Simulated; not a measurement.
A first try at a geometry optimisation of FGeH2S, SMILES [F][GeH][SH], using the program, Python API.

Contents of `fgeh2s.xyz`:
```text
5

F    -1.29540   -0.47840    1.29030
Ge   -0.51000   -0.72310   -0.23890
S     1.60340   -0.17870   -0.02680
H    -1.06860    0.16080   -1.35520
H     1.32060    1.14580    0.28920
```

The script, `fgeh2s_opt.py`:
```python
import itertools

import dft as az
from ase.data import atomic_numbers, covalent_radii
import numpy as np

BASIS = "def2-SVPX"
XC = "r2scan"


def main() -> None:
    system = az.Crystal.molecule_from_extxyz("fgeh2s.xyz")

    job = system.calculation().basis(gaussian=BASIS).functional(XC).spin("collinear", total=1)
    symbols = [site.symbol for site in system.cartesian_sites]
    start = np.array([site.position_ang for site in system.cartesian_sites], dtype=float)
    report = job.relax(force_tolerance=0.02, max_steps=30).run(threads=1).report
    end = np.array(report["positions_ang"])

    print("reference energy %16.6f eV" % report["reference_energy_ev"])
    print("total energy     %16.6f eV" % report["free_energy_ev"])
    print("occupied orbitals outside the frozen core (up, down):", report["n_occupied"], " frozen:", report["n_frozen"], " virtual:", report["n_virtual"])

    radius = [covalent_radii[atomic_numbers[s]] for s in symbols]
    span = lambda where, i, j: np.linalg.norm(where[i] - where[j])
    bonded = [(i, j) for i, j in itertools.combinations(range(len(symbols)), 2) if min(span(start, i, j), span(end, i, j)) < 1.2 * (radius[i] + radius[j])]
    print("pair        before    after (A)")
    for i, j in bonded:
        print(f"{symbols[i]}{i}-{symbols[j]}{j}".ljust(10), f"{span(start, i, j):8.4f} {span(end, i, j):8.4f}")
    with open("fgeh2s_opt.xyz", "w") as handle:
        handle.write(f"{len(symbols)}\nrelaxed FGeH2S\n")
        handle.writelines(f"{s:2s} {x:11.6f} {y:11.6f} {z:11.6f}\n" for s, (x, y, z) in zip(symbols, end))


if __name__ == "__main__":
    main()
```

```console
$ python fgeh2s_opt.py
Traceback (most recent call last):
  File "fgeh2s_opt.py", line 36, in <module>
    main()
    ~~~~^^
  File "fgeh2s_opt.py", line 17, in main
    report = job.relax(force_tolerance=0.02, max_steps=30).run(threads=1).report
             ~~~~~~~~~~~~~~~~~~~~~~~~~~~~~~~~~~~~~~~~~~~~~~~~~^^^^^^^^^^^
  ...
dft.GaussianBasisError: pseudopotentials/gaussian/def2-svpx.bse can't be read: No such file or directory (os error 2)
```
(Library frames cut from the traceback.)

What is wrong, and how is it mended?

The fault: the library has no basis set of that name. The cap on steps that the faulty run carried goes too. The correction:

```diff
--- before
+++ after
@@ -6,3 +6,3 @@
 
-BASIS = "def2-SVPX"
+BASIS = "def2-SVP"
 XC = "r2scan"
@@ -16,3 +16,3 @@
     start = np.array([site.position_ang for site in system.cartesian_sites], dtype=float)
-    report = job.relax(force_tolerance=0.02, max_steps=30).run(threads=1).report
+    report = job.relax(force_tolerance=0.02).run(threads=1).report
     end = np.array(report["positions_ang"])
```

The mended script runs so:

```console
$ python fgeh2s_opt.py
reference energy    -70088.973015 eV
total energy        -70088.973015 eV
occupied orbitals outside the frozen core (up, down): [30, 29]  frozen: 0  virtual: [44, 45]
pair        before    after (A)
F0-Ge1       1.7364   1.7547
Ge1-S2       2.1927   2.2326
Ge1-H3       1.5295   1.5580
S2-H4        1.3907   1.3526
```

File `fgeh2s_opt.xyz` afterwards:
```text
5
relaxed FGeH2S
F    -1.408727    0.070118    1.106774
Ge   -0.468166   -0.647087   -0.189367
S     1.438211    0.498657   -0.382685
H    -1.257765   -0.378416   -1.505324
H     1.746447    0.383129    0.929202
```

Caveats:
- Total energies depend on the basis set; only differences at equal settings carry meaning.
- The end point is the stationary point reached from this start; no frequency run checks that it is a minimum, and the basis set is modest.
- Finished in 3 min on 1 thread of Arm Neoverse V1, on a shared host, peak memory 0.28 GiB.
